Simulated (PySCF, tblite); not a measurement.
**C₆H₈B₂O: geometry, infrared bands and NMR shifts**

What infrared bands and NMR shifts should C₆H₈B₂O (`BOB[C@@H](C#C)C#CC`) show?

The runs use tblite 0.8.0 and PySCF 2.14.0, with density-fitted response routines of our own; the level of theory stands in each step. All values are computed, except where a source is named. Atoms are numbered from 0 throughout.

**1. The molecule as given**

17 atoms, charge 0, multiplicity 1; geometry from: force field or distance geometry start.

Bonds of the start (Å): B0–O1 1.43, O1–B2 1.48, B2–C3 1.59, C3–C4 1.48, C4–C5 1.21, C3–C6 1.47, C6–C7 1.22, C7–C8 1.48, B0–H9 1.17, B0–H10 1.19, B2–H11 1.20, C3–H12 1.08, C5–H13 1.06, C8–H14 1.09, C8–H15 1.10, C8–H16 1.12.

**2. Geometry optimisation with GFN2-xTB**

What the job is given:

```
{"job": {"kind": "relax", "xc": "GFN2-xTB", "basis": "xTB"}, "charge": 0, "multiplicity": 1}
B     -2.395700     1.259100    -0.823400
O     -1.555400     1.080900     0.318400
B     -0.289300     1.848700     0.217500
C      1.014900     0.948300     0.142300
C      1.586000     0.945000     1.509900
C      2.055000     0.972000     2.626000
C      0.661600    -0.452100    -0.129300
C      0.370800    -1.610500    -0.353300
C     -0.010600    -3.012700    -0.647700
H     -2.086800     0.751600    -1.836500
H     -3.029300     2.264300    -0.893800
H     -0.198400     2.756000     0.996800
H      1.715000     1.328300    -0.593500
H      2.490600     1.000700     3.596200
H     -0.865300    -3.299000    -0.029300
H      0.853700    -3.653900    -0.442700
H     -0.323700    -3.114700    -1.719000
```

Command:

```
$ OMP_NUM_THREADS=1 python probes_run.py task.json out
```

This one command runs all jobs of the session in turn.

The log of the run:

```text
step      E/eV     max force
  0    -634.90231    4.088
  1    -635.36905    3.084
  2    -635.05008    7.874
  3    -635.90120    1.277
  4    -635.98350    0.874
  5    -636.08344    0.493
  6    -636.10067    0.650
  7    -636.12592    1.539
  8    -636.15842    0.759
  9    -636.18489    0.708
 10    -636.23908    0.564
 11    -636.27611    0.515
 12    -636.32575    0.708
 13    -636.35963    0.813
 14    -636.40479    0.607
 15    -636.44411    0.494
 16    -636.48792    0.553
 17    -636.53620    0.710
 18    -636.58341    0.864
 19    -636.62453    1.031
 20    -636.67164    0.636
 21    -636.71555    0.604
 22    -636.76063    0.965
 23    -636.81596    1.046
 24    -636.87475    0.932
 25    -636.90406    1.247
 26    -636.94656    0.621
 27    -636.97538    0.347
 28    -637.00447    0.371
 29    -637.03979    0.386
 30    -637.05564    0.418
 31    -637.06740    0.311
 32    -637.07752    0.239
 33    -637.08750    0.262
 34    -637.09702    0.270
 35    -637.10375    0.191
 36    -637.10981    0.210
 37    -637.11605    0.225
 38    -637.12261    0.194
 39    -637.12813    0.154
 40    -637.13227    0.167
 41    -637.13498    0.112
 42    -637.13696    0.104
 43    -637.13866    0.085
 44    -637.14067    0.113
 45    -637.14252    0.129
 46    -637.14518    0.122
 47    -637.14791    0.111
 48    -637.15045    0.122
 49    -637.15257    0.129
 50    -637.15461    0.106
 51    -637.15676    0.113
 52    -637.15900    0.115
 53    -637.16129    0.115
 54    -637.16358    0.111
 55    -637.16584    0.134
 56    -637.16802    0.119
 57    -637.16977    0.074
 58    -637.17069    0.070
 59    -637.17108    0.073
 60    -637.17141    0.050
 61    -637.17163    0.031
 62    -637.17179    0.032
 63    -637.17192    0.032
 64    -637.17206    0.033
 65    -637.17220    0.034
 66    -637.17235    0.029
 67    -637.17247    0.025
 68    -637.17256    0.021
 69    -637.17264    0.022
 70    -637.17272    0.024
 71    -637.17282    0.024
 72    -637.17293    0.031
 73    -637.17306    0.036
 74    -637.17322    0.037
 75    -637.17342    0.046
 76    -637.17362    0.045
 77    -637.17378    0.026
 78    -637.17387    0.024
 79    -637.17395    0.022
 80    -637.17406    0.031
 81    -637.17421    0.035
 82    -637.17437    0.036
 83    -637.17452    0.033
 84    -637.17468    0.032
 85    -637.17489    0.044
 86    -637.17517    0.051
 87    -637.17548    0.051
 88    -637.17571    0.034
 89    -637.17586    0.029
 90    -637.17601    0.033
 91    -637.17623    0.050
 92    -637.17650    0.061
 93    -637.17673    0.047
 94    -637.17687    0.028
 95    -637.17697    0.027
 96    -637.17705    0.030
 97    -637.17713    0.033
 98    -637.17719    0.025
 99    -637.17722    0.015
100    -637.17726    0.021
101    -637.17733    0.037
102    -637.17740    0.041
103    -637.17747    0.031
104    -637.17751    0.015
105    -637.17754    0.030
106    -637.17758    0.030
107    -637.17764    0.038
108    -637.17776    0.037
109    -637.17785    0.035
110    -637.17790    0.018
111    -637.17795    0.038
112    -637.17800    0.024
113    -637.17806    0.017
114    -637.17810    0.017
115    -637.17813    0.018
116    -637.17818    0.017
117    -637.17826    0.025
118    -637.17841    0.041
119    -637.17867    0.061
120    -637.17894    0.056
121    -637.17908    0.028
122    -637.17914    0.014
123    -637.17917    0.014
124    -637.17919    0.013
125    -637.17923    0.015
126    -637.17929    0.020
127    -637.17935    0.017
128    -637.17939    0.011
129    -637.17941    0.008
```

The steps of the relaxation: (not every step is listed) (the energy doesn't fall at every step)

```tsv
step	energy from step 0 (eV)	largest force (eV/Å)
0	0.0000	4.0880
1	-0.4667	3.0840
2	-0.1478	7.8735
3	-0.9989	1.2773
4	-1.0812	0.8740
5	-1.1811	0.4927
6	-1.1984	0.6496
7	-1.2236	1.5395
8	-1.2561	0.7587
19	-1.7222	1.0311
30	-2.1533	0.4177
41	-2.2327	0.1119
52	-2.2567	0.1151
63	-2.2696	0.0318
74	-2.2709	0.0371
85	-2.2726	0.0442
96	-2.2747	0.0302
107	-2.2753	0.0383
118	-2.2761	0.0407
124	-2.2769	0.0133
125	-2.2769	0.0151
126	-2.2770	0.0200
127	-2.2770	0.0168
128	-2.2771	0.0108
129	-2.2771	0.0079
```

Close pairs (by a distance rule), those that changed most:

```tsv
bond	before (Å)	after (Å)	change (Å)
O1–B2	1.484	1.293	-0.192
B0–O1	1.429	1.298	-0.131
B2–C3	1.587	1.627	+0.041
C7–C8	1.483	1.448	-0.035
C8–H16	1.121	1.090	-0.031
C3–C4	1.482	1.454	-0.028
B2–H11	1.199	1.179	-0.020
C6–C7	1.215	1.198	-0.017
```

The end geometry stands in the next job.

**3. Harmonic vibrations with GFN2-xTB**

What the job is given:

```
{"job": {"kind": "ir", "xc": "GFN2-xTB", "basis": "xTB"}, "charge": 0, "multiplicity": 1}
B     -2.301521     1.109842    -0.921947
O     -1.239578     1.601339    -0.360874
B     -0.124541     1.974148     0.176284
C      1.101788     0.914290     0.319600
C      1.641955     0.923362     1.669537
C      2.070241     0.903303     2.786982
C      0.700298    -0.438130    -0.037177
C      0.298574    -1.530526    -0.322682
C     -0.155135    -2.859094    -0.676036
H     -2.415021     1.173126    -2.094452
H     -3.145922     0.635655    -0.249961
H      0.019996     3.082435     0.553068
H      1.905209     1.230983    -0.361768
H      2.460525     0.894903     3.760374
H     -1.015709    -3.131110    -0.064816
H      0.639581    -3.587078    -0.511846
H     -0.447738    -2.885416    -1.725810
```

The log of the run:

```text
mode    cm-1     km/mol
  1     -29.3      0.01
  2      24.9      0.06
  3      50.1      0.21
  4      89.3      0.34
  5     135.8      0.89
  6     152.3      0.26
  7     217.0      0.16
  8     238.6      2.28
  9     246.9      2.05
 10     292.2      0.06
 11     331.0      0.08
 12     340.2      0.44
 13     424.6      1.67
 14     478.2      1.25
 15     550.7      3.83
 16     633.6     23.02
 17     646.5     24.56
 18     696.2     19.40
 19     789.6     50.33
 20     874.6    103.19
 21     888.5      5.84
 22     949.5     43.56
 23     986.9     15.22
 24    1003.8      2.34
 25    1027.4      6.46
 26    1030.6      7.35
 27    1102.1     60.85
 28    1126.4     98.50
 29    1173.5     12.67
 30    1242.3     53.65
 31    1257.8      2.55
 32    1392.0      1.86
 33    1460.5      3.89
 34    1461.4      3.82
 35    1630.1    246.41
 36    2285.6     31.82
 37    2414.4      0.43
 38    2544.9    221.33
 39    2549.8    113.94
 40    2560.1    155.52
 41    2863.9     39.90
 42    2996.8     28.07
 43    2997.6     29.76
 44    3006.6     35.38
 45    3396.9      3.01
```

The strongest bands and the atoms that carry them (share of the mass-weighted mode):

```tsv
cm⁻¹	km/mol	atoms
875	103.2	H9 34 %, H10 34 %, B0 25 %
1102	60.9	H12 57 %, C3 31 %
1126	98.5	H11 25 %, B2 25 %, H9 17 %, H10 16 %
1242	53.6	C3 17 %, H9 17 %, H10 16 %, B0 15 %
1630	246.4	O1 58 %, B2 22 %, B0 19 %
2545	221.3	H9 62 %, H10 18 %, H11 15 %
2550	113.9	H11 77 %, H9 14 %
2560	155.5	H10 73 %, H9 16 %, B0 10 %
```

**4. Shielding tensors: PBE0/pcSseg-1**

Settings changed since step 3:

```diff
@@ -1,2 +1,2 @@
-{"job": {"kind": "ir", "xc": "GFN2-xTB", "basis": "xTB"}, "charge": 0, "multiplicity": 1}
+{"job": {"kind": "nmr", "xc": "PBE0", "basis": "pcSseg-1"}, "charge": 0, "multiplicity": 1}
 B     -2.301521     1.109842    -0.921947
```

Level: GIAO PBE0/pcSseg-1 NMR shielding, non-relativistic, gas phase.

The log of the run:

```text
coarse grid: 14736 points
cycle   1  E = -357.6547206273  dE =  1.338e+00  |g| = 6.869e-01  |ddm| = 4.236e+00
cycle   2  E = -357.5688057910  dE =  8.591e-02  |g| = 9.816e-01  |ddm| = 1.414e+00
cycle   3  E = -357.7473498247  dE = -1.785e-01  |g| = 1.581e-01  |ddm| = 7.025e-01
cycle   4  E = -357.7519617834  dE = -4.612e-03  |g| = 5.709e-02  |ddm| = 1.726e-01
cycle   5  E = -357.7524095529  dE = -4.478e-04  |g| = 3.981e-02  |ddm| = 6.864e-02
cycle   6  E = -357.7527841623  dE = -3.746e-04  |g| = 5.087e-03  |ddm| = 3.027e-02
cycle   7  E = -357.7527899206  dE = -5.758e-06  |g| = 1.912e-03  |ddm| = 7.479e-03
final grid: 143848 points
cycle   8  E = -357.8187958376  dE = -4.964e-05  |g| = 1.121e-02  |ddm| = 5.693e-02
cycle   9  E = -357.8187627356  dE =  3.310e-05  |g| = 1.752e-02  |ddm| = 1.846e-02
cycle  10  E = -357.8188206961  dE = -5.796e-05  |g| = 2.047e-03  |ddm| = 1.090e-02
cycle  11  E = -357.8188216754  dE = -9.793e-07  |g| = 5.185e-04  |ddm| = 1.953e-03
cycle  12  E = -357.8188217336  dE = -5.820e-08  |g| = 1.951e-04  |ddm| = 4.960e-04
cycle  13  E = -357.8188217409  dE = -7.329e-09  |g| = 4.679e-05  |ddm| = 1.538e-04
cycle  14  E = -357.8188217412  dE = -3.389e-10  |g| = 2.933e-05  |ddm| = 5.119e-05
converged SCF energy = -357.8188217412

GIAO shielding tensors (ppm)
atom      isotropic    diamagn.    paramagn.     s11        s22        s33       span
  0 B       60.136     196.687    -136.551     11.342     56.749    112.317    100.975
  1 O       20.577     389.167    -368.590   -108.557     73.441     96.847    205.403
  2 B       63.691     192.693    -129.002     30.348     57.419    103.306     72.958
  3 C      166.987     247.708     -80.721    155.356    169.290    176.315     20.959
  4 C      103.232     264.481    -161.249      2.594     11.872    295.229    292.634
  5 C      111.145     257.038    -145.893     39.606     41.464    252.365    212.760
  6 C      106.674     266.858    -160.184     18.523     25.551    275.947    257.424
  7 C      100.753     267.780    -167.027     17.308     21.844    263.108    245.800
  8 C      182.210     253.957     -71.747    174.669    175.226    196.736     22.067
  9 H       26.312      30.280      -3.969     25.643     25.866     27.427      1.784
 10 H       26.254      31.015      -4.761     25.526     25.830     27.406      1.880
 11 H       26.357      27.037      -0.680     24.779     25.133     29.159      4.380
 12 H       28.541      27.463       1.077     23.136     28.146     34.340     11.204
 13 H       30.182      34.367      -4.185     24.995     25.154     40.395     15.400
 14 H       29.672      30.741      -1.069     24.573     28.080     36.362     11.789
 15 H       29.625      27.874       1.751     24.169     27.902     36.804     12.635
 16 H       29.720      29.951      -0.230     24.619     27.972     36.570     11.951
```

Wall time 37 s (1 thread of Arm Neoverse V2, shared host); peak memory 0.9 GiB.

Shifts follow as δ = σ(reference) − σ, with reference shieldings (ppm) from runs at the same level and on the same kind of geometry: ¹H TMS 31.72, ¹³C TMS 186.9, ¹⁷O H2O 336.1, ¹¹B BF3·OEt2 100.1. The references are single molecules in the gas phase, so shifts against H2O, NH3, PH3, H3PO4 or CFCl3 are not on the usual liquid scales and can be off by tens of ppm. Atoms listed in one row are averaged.

```tsv
atoms	environment	σ (ppm)	δ (ppm)	δ scaled to CDCl3
C7	alkyne carbon	100.8	86.2	82.2
C4	alkyne carbon	103.2	83.7	79.8
C6	alkyne carbon	106.7	80.3	76.4
C5	terminal alkyne carbon	111.1	75.8	72.0
C3	propargylic sp3 CH bonded to B	167.0	19.9	17.5
C8	propargylic methyl carbon	182.2	4.7	2.7
H9, H10	hydrogen on a boron bonded to O	26.28	5.43	–
H11	hydrogen on a boron bonded to C, O	26.36	5.36	–
H12	hydrogen on a propargylic sp3 CH bonded to B	28.54	3.18	3.10
H14, H15, H16	hydrogen on a propargylic methyl carbon	29.67	2.04	2.03
H13	hydrogen on a terminal alkyne carbon	30.18	1.54	1.55
B0	boron bonded to O, 2 H	60.1	39.9	–
B2	boron bonded to C, O, H	63.7	36.4	–
O1	oxygen bonded to 2 B	20.6	315.5	–
```

The scaled column applies a straight-line fit of computed shieldings to shifts measured in CDCl3 (root-mean-square error 0.16 ppm for H, 1.9 ppm for C).

Charges from the same density, by scheme (e):

```tsv
atoms	Mulliken	IAO	Hirshfeld	ESP fit
B0	0.25	0.17	0.19	0.29
O1	-0.31	-0.29	-0.14	-0.16
B2	0.48	0.32	0.23	0.34
C3	-0.43	-0.29	-0.07	-0.07
C4	0.26	-0.01	-0.04	0.07
C5	-0.39	-0.25	-0.12	-0.48
C6	0.08	-0.06	-0.07	-0.23
C7	-0.33	-0.05	-0.05	0.10
C8	-0.18	-0.43	-0.10	-0.53
```

Mayer bond orders: B0–O1 1.19, O1–B2 1.23, B2–C3 0.84, C3–C4 1.04, C4–C5 2.55, C3–C6 1.07, C6–C7 2.63, C7–C8 1.23.

Orbitals, density, ELF and potential are computed afterwards from the orbital file.

Frontier orbitals at PBE0/pcSseg-1, with the share of their density that lies nearest to each atom:

```tsv
orbital	energy (eV)	lies on
HOMO	-7.18	C6, C7 about 26 % each; C5 12 %; C3, C4 about 7 % each
LUMO	-0.64	B0 45 %; H9, H10 about 16 % each; O1 12 %
```

ELF in a plane through or near 9 of the atoms.

Values, 10 rows by 14 columns:
```
0.00 0.00 0.00 0.00 0.00 0.00 0.00 0.00 0.00 0.00 0.00 0.00 0.00 0.00
0.00 0.00 0.00 0.00 0.00 0.00 0.00 0.00 0.00 0.00 0.00 0.00 0.00 0.00
0.00 0.00 0.00 0.84 0.99 0.07 0.00 0.00 0.01 0.23 0.20 0.05 0.00 0.00
0.00 0.00 0.03 0.55 0.96 0.32 0.60 0.28 0.10 0.75 0.73 0.43 0.04 0.00
0.00 0.00 0.58 0.98 0.62 0.28 0.68 0.50 0.51 0.36 0.82 0.54 0.07 0.00
0.00 0.00 0.01 0.18 0.02 0.40 0.49 0.24 0.90 0.47 0.02 0.01 0.00 0.00
0.00 0.00 0.00 0.00 0.00 0.04 0.40 0.79 0.28 0.86 1.00 0.40 0.00 0.00
0.00 0.00 0.00 0.00 0.43 0.99 0.56 0.79 0.40 0.56 0.99 0.09 0.00 0.00
0.00 0.00 0.00 0.00 0.25 0.98 0.87 0.02 0.00 0.00 0.00 0.00 0.00 0.00
0.00 0.00 0.00 0.00 0.00 0.00 0.00 0.00 0.00 0.00 0.00 0.00 0.00 0.00
```
The map spans 12.5 Å across and 11.6 Å up, centred on the molecule. Atoms in the plane (x, y in Å): O1 (0.4, -2.0), B2 (1.4, -1.3), C4 (2.2, 1.1), C6 (-0.1, 0.7), C7 (-1.2, 1.0), C8 (-2.6, 1.5), H9 (-1.3, -3.2), H11 (2.5, -1.8), H15 (-2.7, 2.5).

On the surface of density 0.002 e/bohr³ the electrostatic potential runs from -1.07 V near C4 to 1.34 V near H13.

**5. Outcome**

| quantity | value |
| --- | --- |
| strongest single infrared mode (GFN2-xTB) | 1630 cm⁻¹, 246 km/mol |
| zero-point energy (GFN2-xTB) | 75.1 kcal/mol |
| ¹³C shifts against TMS (PBE0/pcSseg-1) | 86.2, 83.7, 80.3, 75.8, 19.9, 4.7 ppm |
| ¹H shifts against TMS (PBE0/pcSseg-1, means over atoms taken as alike) | 5.43, 5.36, 3.18, 2.04, 1.54 ppm |
| ¹¹B shifts against BF3·OEt2 (PBE0/pcSseg-1) | 39.9, 36.4 ppm |
| ¹⁷O shifts against H2O (PBE0/pcSseg-1) | 315.5 ppm |
| surface potential, least and greatest | -1.07 V and 1.34 V |

Relaxing lowered the energy by 2.277 eV in 129 steps; the close pair that moved most is O1–B2, from 1.484 to 1.293 Å. The lowest mode is imaginary (29i cm⁻¹), so the xTB geometry is not a minimum. The strongest single mode, at 1630 cm⁻¹, moves mainly O1. GFN2-xTB is a fitted tight-binding method: band positions and strengths are rough. Its intensities can rank the bands wrongly. At PBE0/pcSseg-1: The widest tensor belongs to C4: span 293 ppm, with a paramagnetic part of -161 ppm. By nearest atom (PBE0/pcSseg-1), the HOMO sits on C6, C7 about 26 % each; C5 12 % and the LUMO on B0 45 %; H9, H10 about 16 % each.
